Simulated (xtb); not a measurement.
**triplet GaH3S2O at GFN1-xTB**

Aim: energy and gradient of triplet GaH3S2O. 

Program for the calculation: xtb 6.7.1.

10 further runs of the same task are left out: 10 set aside as unsound or not needed.

### 1 The molecule

GaH3S2O: 7 atoms, total charge 0, spin state triplet. SMILES of the parent species: `[OH][Ga]([SH])[SH]`. Geometry: relaxed at PBE0-D4/def2-TZVP. This is one conformer, not always the lowest. That shape belongs to the parent species and isn't relaxed for this state.

Bond lengths: O1–Ga2 1.782 Å, Ga2–S3 2.184 Å, Ga2–S4 2.196 Å, O1–H5 0.959 Å, S3–H6 1.345 Å, S4–H7 1.344 Å. Angles: O1–Ga2–S3 116.0°, O1–Ga2–S4 123.1°, S3–Ga2–S4 120.9°, Ga2–O1–H5 114.8°, Ga2–S3–H6 91.7°, Ga2–S4–H7 93.7°.

### 2 Energy and forces at GFN1-xTB

Input file struc.xyz:

```xyz
7
start
O     -1.345900     0.632100     0.190200
Ga     0.263800    -0.126000     0.092900
S      1.250500    -0.524600     2.000500
S      1.232600    -0.644600    -1.808500
H     -1.765800     0.796400    -0.656500
H      0.212000    -0.018300     2.688700
H      0.213900    -0.182900    -2.553100
```

Run with:

```
xtb --grad --json --gfn 1 --chrg 0 --uhf 2 -- struc.xyz > struc.out 2> xtb.err
```

The program printed:

```text
* xtb version 6.7.1
[...]
          :  # basis functions                  40          :
[...]
          :  # electrons                        24          :
[...]
          :  Hamiltonian                  GFN1-xTB          :
[...]
          :  net charge                          0          :
          :  unpaired electrons                  2          :
[...]
   *** convergence criteria satisfied after 15 iterations ***
[...]
         ::                     SUMMARY                     ::
         :::::::::::::::::::::::::::::::::::::::::::::::::::::
         :: total energy             -14.936862237496 Eh    ::
         :: gradient norm              0.127565060183 Eh/a0 ::
         :: HOMO-LUMO gap              1.385015417495 eV    ::
         ::.................................................::
         :: SCC energy               -14.997038475782 Eh    ::
         :: -> electrostatic           0.065825023046 Eh    ::
         :: repulsion energy           0.062607263969 Eh    ::
         :: dispersion energy         -0.002431025682 Eh    ::
         :: halogen bond corr.         0.000000000000 Eh    ::
         :: add. restraining           0.000000000000 Eh    ::
         :: total charge               0.000000000026 e     ::
         :::::::::::::::::::::::::::::::::::::::::::::::::::::
[...]
        13        1.0000           -0.2074617              -5.6453 (HOMO)
        14                         -0.1565634              -4.2603 (LUMO)
[...]
     #   Z sym  total        # sym  WBO       # sym  WBO       # sym  WBO
 ---------------------------------------------------------------------------
     1   8 O    1.996 --     2 Ga   1.005     5 H    0.874
     2  31 Ga   2.955 --     1 O    1.005     3 S    0.918     4 S    0.874
     3  16 S    2.321 --     6 H    0.943     2 Ga   0.918     4 S    0.378
     4  16 S    2.289 --     7 H    0.959     2 Ga   0.874     3 S    0.378
     5   1 H    0.956 --     1 O    0.874
     6   1 H    1.010 --     3 S    0.943
     7   1 H    1.044 --     4 S    0.959
 ---------------------------------------------------------------------------
[...]
          | TOTAL ENERGY              -14.936862237496 Eh   |
          | GRADIENT NORM               0.127565060183 Eh/α |
          | HOMO-LUMO GAP               1.385015417495 eV   |
           -------------------------------------------------
[...]
```

Standard error:

```text
normal termination of xtb
```

Run time: 0.05 s. Hardware: 1 thread of Intel Xeon Platinum 8259CL at 2.50GHz (Skylake/Cascade Lake), shared host.

### 3 What came out

Level: GFN1-xTB.

| quantity | value |
| --- | --- |
| total energy | -14.93686 Eh |
| dipole moment | 1.74 D |
| HOMO energy (partly filled) | -5.65 eV |
| LUMO energy | -4.26 eV |
| dispersion energy | -6.38 kJ/mol |
| largest force on an atom | 4.159 eV/Å |

In words: Mulliken charges run from -0.65 on O1 to +0.32 on Ga2.
